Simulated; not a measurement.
WAu:

```
CELL_PARAMETERS angstrom
0.00000 2.74798 2.74798
2.74798 0.00000 2.74798
2.74798 2.74798 0.00000
ATOMIC_POSITIONS crystal
W 0.00000 0.00000 0.00000
Au 0.75000 0.75000 0.75000
```

The cell was built by a generator and needn't be a form met in nature.

- Program: an electronic-structure code
- Task: relaxation of cell and atoms
- Functional: PBE0
- Potentials or basis: built-in PAW
- Cutoff: 420 eV (not typed: the program's choice for these potentials)
- k mesh: 4 × 4 × 4
- Occupations: fermi-dirac, width 0.05 eV
- Spin: no spin polarisation

At the start: volume 20.75 Å³/atom.

**Question.** How do energy, volume and symmetry change on relaxing?

**Answer.** It ends after 6 steps and the volume is 23.90 Å³/atom (+15.2 %); space group F-43m (No. 216, to 0.05 Å).

Step by step:
```csv
step,energy change (eV),largest force (eV/Å),volume (Å³)
1,0.0000,0.0000,41.50
2,-0.4787,0.0000,47.87
3,-0.4788,0.0000,47.82
4,-0.4826,0.0000,47.82
5,-0.4826,0.0000,47.79
6,-0.4825,0.0000,47.79
```

Final structure:
```xyz
2
Lattice="0.0000 2.8804 2.8804 2.8804 0.0000 2.8804 2.8804 2.8804 0.0000" Properties=species:S:1:pos:R:3 pbc="T T T"
W     0.0000    0.0000    0.0000
Au    4.3205    4.3205    4.3205
```

Caveat: the k mesh is coarse (spacing up to 0.50 Å⁻¹), so the values aren't converged, least of all with exact exchange; the volume moved by over 15 %; the plane-wave basis is chosen anew once the cell has moved, so the energies of steps on either side of that aren't comparable; the PAW data sets come from PBE, with cores solved anew for the run's functional, which leaves a small shift of forces and pressure.

Timing: the PBE0 cell relaxation behind this (2 atoms in its input) took 45 s (wall time) on one NVIDIA H100 GPU, with 2 threads of AMD EPYC 7R13 (Zen 3). The host was shared, and the program was a development build.
